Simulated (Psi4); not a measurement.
# SeO2 (selenium dioxide): M11/DZVP (density fitting), part 2 of 2

Psi4 1.11. The steps go on from the part before.

**3. The distorted shape**

The input, o2se.py:

```python
import psi4

psi4.set_memory('1600 MB')
psi4.set_num_threads(1)
psi4.set_output_file('o2se.out', False)

m = psi4.geometry("""
0 1
O      0.602556    -1.330604     0.041437
Se    -0.510716    -0.124729    -0.165433
O      0.016587     1.362405     0.231612
no_reorient
no_com
""")

psi4.set_options({
    'basis': 'DZVP',
    'reference': 'rks',
    'scf_type': 'df',
})

e_tot, wfn = psi4.energy("m11", molecule=m, return_wfn=True)
psi4.oeprop(wfn, "ESP_AT_NUCLEI", "WIBERG_LOWDIN_INDICES", "QUADRUPOLE", title="M11")
print('E =', round(e_tot, 9))
for k, v in sorted(psi4.core.scalar_variables().items()):
    print(f'{k:45s} {v:18.10f}')
```

On the command line:

```sh
$ python o2se.py
```

o2se.out:

```text
Psi4 1.11 release

   => Loading Basis Set <=

    Name: DZVP
    Role: ORBITAL
    Keyword: BASIS

         ---------------------------------------------------------
                                   SCF
                              RKS Reference
                        1 Threads,   1525 MiB Core
         ---------------------------------------------------------

  ==> Geometry <==

    Molecular point group: c1
    Full point group: C1

    Geometry (in Angstrom), charge = 0, multiplicity = 1:

       Center              X                  Y                   Z               Mass
    ------------   -----------------  -----------------  -----------------  -----------------
         O            0.602556000000    -1.330604000000     0.041437000000    15.994914619570
         SE          -0.510716000000    -0.124729000000    -0.165433000000    79.916521800000
         O            0.016587000000     1.362405000000     0.231612000000    15.994914619570

  Running in c1 symmetry.

  Rotational constants: A =      0.60572  B =      0.27546  C =      0.18956 [cm^-1]
  Rotational constants: A =  18158.96823  B =   8257.96048  C =   5682.82370 [MHz]
  Nuclear repulsion =  187.738117581501456

  Charge       = 0
  Multiplicity = 1
  Electrons    = 50
  Nalpha       = 25
  Nbeta        = 25

  ==> Algorithm <==

  SCF Algorithm Type is DF.
  DIIS enabled.
  MOM disabled.
  Fractional occupation disabled.
  Guess Type is SAD.
  Energy threshold   = 1.00e-06
  Density threshold  = 1.00e-06
  Integral threshold = 1.00e-12

  ==> Primary Basis <==

  Basis Set: DZVP
    Blend: DZVP
    Number of shells: 23
    Number of basis functions: 55
    Number of Cartesian functions: 59
    Spherical Harmonics?: true
    Max angular momentum: 2

  ==> DFT Potential <==

   => LibXC <=

    Version 7.1.2

   => Composite Functional: M11 <=

    Deriv               =              1
    GGA                 =           TRUE
    Meta                =           TRUE

    Exchange Hybrid     =           TRUE
    MP2 Hybrid          =          FALSE

   => Exchange Functionals <=

    1.0000   XC_HYB_MGGA_X_M11 [omega = 0.2500]

   => Exact (HF) Exchange <=

    0.5720            HF,LR [omega = 0.2500]
    0.4280               HF

   => Correlation Functionals <=

    1.0000    XC_MGGA_C_M11

   => LibXC Density Thresholds  <==

    XC_MGGA_C_M11:  1.00E-15
    XC_HYB_MGGA_X_M11:  1.00E-11

   => Molecular Quadrature <=

    Radial Scheme          =       TREUTLER
    Pruning Scheme         =           NONE
    Nuclear Scheme         =       TREUTLER

    Blocking Scheme        =         OCTREE
    BS radius alpha        =              1
    Pruning alpha          =              1
    Radial Points          =             75
    Spherical Points       =            302
    Total Points           =          64909
    Total Blocks           =            563
    Max Points             =            256
    Max Functions          =             54
    Weights Tolerance      =       1.00E-15

   => Loading Basis Set <=

    Name: (DZVP AUX)
    Role: JKFIT
    Keyword: DF_BASIS_SCF

  ==> Integral Setup <==

  DFHelper Memory: AOs need 0.030 GiB; user supplied 0.901 GiB.
  SCF_SUBTYPE=INCORE selected. In-core MEM_DF algorithm will be used.
  Using in-core AOs.

  ==> MemDFJK: Density-Fitted J/K Matrices <==

    J tasked:                   Yes
    K tasked:                   Yes
    wK tasked:                  Yes
    Omega:                2.500E-01
    Memory [MiB]:               922
    Algorithm:                 Core
    Schwarz Cutoff:           1E-12
    Mask sparsity (%):       0.7273
    Fitting Condition:        1E-10

   => Auxiliary Basis Set <=

  Basis Set: (DZVP AUX)
    Blend: DGAUSS-DZVP-MIX
    Number of shells: 110
    Number of basis functions: 420
    Number of Cartesian functions: 557
    Spherical Harmonics?: true
    Max angular momentum: 5

  Cached 100.0% of DFT collocation blocks in 0.217 [GiB].

  Minimum eigenvalue in the overlap matrix is 2.8236367140E-02.
  Reciprocal condition number of the overlap matrix is 8.4207273397E-03.
    Using symmetric orthogonalization.

  ==> Pre-Iterations <==

  SCF Guess: Superposition of Atomic Densities via on-the-fly atomic UHF (no occupation information).

   -------------------------
    Irrep   Nso     Nmo
   -------------------------
     A         55      55
   -------------------------
    Total      55      55
   -------------------------

  ==> Iterations <==

                           Total Energy        Delta E     RMS |[F,P]|

   @DF-RKS iter SAD: -2548.27524811642525   -2.54828e+03   0.00000e+00
   @DF-RKS iter   1: -2550.97030308481590   -2.69505e+00   1.25995e-02 DIIS/ADIIS
   @DF-RKS iter   2: -2551.05288962966642   -8.25865e-02   8.07256e-03 DIIS/ADIIS
   @DF-RKS iter   3: -2551.10110606435865   -4.82164e-02   4.74944e-03 DIIS/ADIIS
   @DF-RKS iter   4: -2551.12777287499057   -2.66668e-02   6.25793e-04 DIIS/ADIIS
   @DF-RKS iter   5: -2551.12807596522225   -3.03090e-04   3.93954e-04 DIIS/ADIIS
   @DF-RKS iter   6: -2551.12827314819287   -1.97183e-04   3.57441e-05 DIIS
   @DF-RKS iter   7: -2551.12827623762587   -3.08943e-06   8.31900e-06 DIIS
   @DF-RKS iter   8: -2551.12827666718658   -4.29561e-07   2.28717e-06 DIIS
   @DF-RKS iter   9: -2551.12827670333763   -3.61511e-08   5.15880e-07 DIIS
  Energy and wave function converged.

  ==> Post-Iterations <==

   Electrons on quadrature grid:
      Ntotal   =   49.9999774524 ; deviation = -2.255e-05

    Orbital Energies [Eh]
    ---------------------

    Doubly Occupied:

       1A   -455.142493     2A    -58.599193     3A    -52.747843
       4A    -52.746712     5A    -52.745997     6A    -19.513102
       7A    -19.510308     8A     -8.175177     9A     -6.163238
      10A     -6.162069    11A     -6.157951    12A     -2.497217
      13A     -2.495551    14A     -2.494136    15A     -2.492026
      16A     -2.490384    17A     -1.207722    18A     -1.118359
      19A     -0.792431    20A     -0.579125    21A     -0.573227
      22A     -0.569587    23A     -0.450995    24A     -0.449220
      25A     -0.434075

    Virtual:

      26A     -0.090038    27A      0.075673    28A      0.087469
      29A      0.228361    30A      0.264535    31A      0.315363
      32A      0.401449    33A      0.508519    34A      0.527714
      35A      0.549684    36A      0.604927    37A      0.624096
      38A      0.720336    39A      0.729197    40A      0.766537
      41A      0.788488    42A      0.825958    43A      0.988014
      44A      1.440260    45A      1.578122    46A      1.858973
      47A      1.865239    48A      1.871854    49A      1.896331
      50A      1.910850    51A      2.023776    52A      2.060678
      53A      2.234626    54A      2.332436    55A      2.414429

    Final Occupation by Irrep:
              A
    DOCC [    25 ]
    NA   [    25 ]
    NB   [    25 ]

  @DF-RKS Final Energy: -2551.12827670333763

   => Energetics <=

    Nuclear Repulsion Energy =            187.7381175815014558
    One-Electron Energy =               -3917.9758886746367352
    Two-Electron Energy =                1235.4427508840612973
    DFT Exchange-Correlation Energy =     -56.3332564942639920
    Empirical Dispersion Energy =           0.0000000000000000
    VV10 Nonlocal Energy =                  0.0000000000000000
    Total Energy =                      -2551.1282767033376331

Computation Completed

Properties will be evaluated at   0.000000,   0.000000,   0.000000 [a0]

Properties computed using the SCF density matrix

 Multipole Moments:

 ------------------------------------------------------------------------------------
     Multipole            Electronic (a.u.)      Nuclear  (a.u.)        Total (a.u.)
 ------------------------------------------------------------------------------------

 L = 1.  Multiply by 2.5417464519 to convert [e a0] to [Debye]
 Dipole X            :         22.3038036          -23.4537689           -1.1499652
 Dipole Y            :          7.3677740           -7.5331627           -0.1653886
 Dipole Z            :          6.0825804           -6.5012815           -0.4187011
 Magnitude           :                                                    1.2349429

 ------------------------------------------------------------------------------------

	total time  =          3 seconds =       0.05 minutes

Properties will be evaluated at   0.000000,   0.000000,   0.000000 [a0]

Properties computed using the M11 density matrix

 Electrostatic potentials at the nuclear coordinates:
 ---------------------------------------------
   Center     Electrostatic Potential (a.u.)
 ---------------------------------------------
    1  O           -22.234002867034
    2 SE           -168.516115479213
    3  O           -22.231228837666
 ---------------------------------------------

 Multipole Moments:

 ------------------------------------------------------------------------------------
     Multipole            Electronic (a.u.)      Nuclear  (a.u.)        Total (a.u.)
 ------------------------------------------------------------------------------------

 L = 1.  Multiply by 2.5417464519 to convert [e a0] to [Debye]
 Dipole X            :         22.3038036          -23.4537689           -1.1499652
 Dipole Y            :          7.3677740           -7.5331627           -0.1653886
 Dipole Z            :          6.0825804           -6.5012815           -0.4187011
 Magnitude           :                                                    1.2349429

 L = 2.  Multiply by 1.3450342976 to convert [e a0^2] to [Debye ang]
 Quadrupole XX       :        -62.1103626           42.0494284          -20.0609343
 Quadrupole XY       :         15.8179919          -14.5252506            1.2927413
 Quadrupole XZ       :        -11.2516416           11.0814227           -0.1702188
 Quadrupole YY       :       -130.8209365          105.4970546          -25.3238818
 Quadrupole YZ       :        -10.4005531            9.9449542           -0.4555988
 Quadrupole ZZ       :        -24.2460318            4.9045139          -19.3415179
 Traceless XX        :         10.2820810           -8.7675706            1.5145104
 Traceless YY        :        -58.4284928           54.6800557           -3.7484372
 Traceless ZZ        :         48.1464118          -45.9124850            2.2339268

 ------------------------------------------------------------------------------------

  Wiberg Bond Indices using Orthogonal Lowdin Orbitals:

  Irrep: 1 Size: 3 x 3

                 1                   2                   3

    1     0.00000000000000     2.17563719510600     0.28117321942976
    2     2.17563719510600     0.00000000000000     2.20862996155751
    3     0.28117321942976     2.20862996155751     0.00000000000000

  Atomic Valences:

 #  #
 Irrep: 1
      1:    2.456810414535757
      2:    4.384267156663510
      3:    2.489803180987267
```

The script printed:

```text
E = -2551.128276703
CURRENT ENERGY                                  -2551.1282767033
CURRENT REFERENCE ENERGY                        -2551.1282767033
DD SOLVATION ENERGY                                 0.0000000000
DFT FUNCTIONAL TOTAL ENERGY                     -2551.1282767033
DFT TOTAL ENERGY                                -2551.1282767033
DFT VV10 ENERGY                                     0.0000000000
DFT XC ENERGY                                     -56.3332564943
ESP AT CENTER 1                                   -22.2340028670
ESP AT CENTER 2                                  -168.5161154792
ESP AT CENTER 3                                   -22.2312288377
GRID ELECTRONS ALPHA                               24.9999887262
GRID ELECTRONS BETA                                24.9999887262
GRID ELECTRONS TOTAL                               49.9999774524
NUCLEAR REPULSION ENERGY                          187.7381175815
ONE-ELECTRON ENERGY                             -3917.9758886746
PCM POLARIZATION ENERGY                             0.0000000000
PE ENERGY                                           0.0000000000
SCF ITERATION ENERGY                            -2551.1282767033
SCF ITERATIONS                                      9.0000000000
SCF TOTAL ENERGY                                -2551.1282767033
TWO-ELECTRON ENERGY                              1235.4427508841
XC GRID RADIAL POINTS                              75.0000000000
XC GRID SPHERICAL POINTS                          302.0000000000
XC GRID TOTAL POINTS                            64909.0000000000
```

It took 2.9 s on 1 thread of Intel Xeon 6975P-C (Granite Rapids), shared host; peak memory 0.46 GiB.

**4. Summary of results**

This closing draws on all 2 parts.

Level: M11/DZVP (density fitting).

```
                              quantity           value
             first shape: total energy  -2551.12363 Eh
            first shape: dipole moment          3.26 D
              first shape: HOMO energy       -11.87 eV
              first shape: LUMO energy        -1.96 eV
            first shape: HOMO–LUMO gap         9.91 eV
         distorted shape: total energy  -2551.12828 Eh
        distorted shape: dipole moment          3.14 D
          distorted shape: HOMO energy       -11.81 eV
          distorted shape: LUMO energy        -2.45 eV
        distorted shape: HOMO–LUMO gap         9.36 eV
energy change with the atoms displaced       -0.126 eV
```

With the atoms displaced the energy falls by 0.13 eV (2.9 kcal/mol). The first shape isn't relaxed at this level, so the change isn't measured from a minimum.
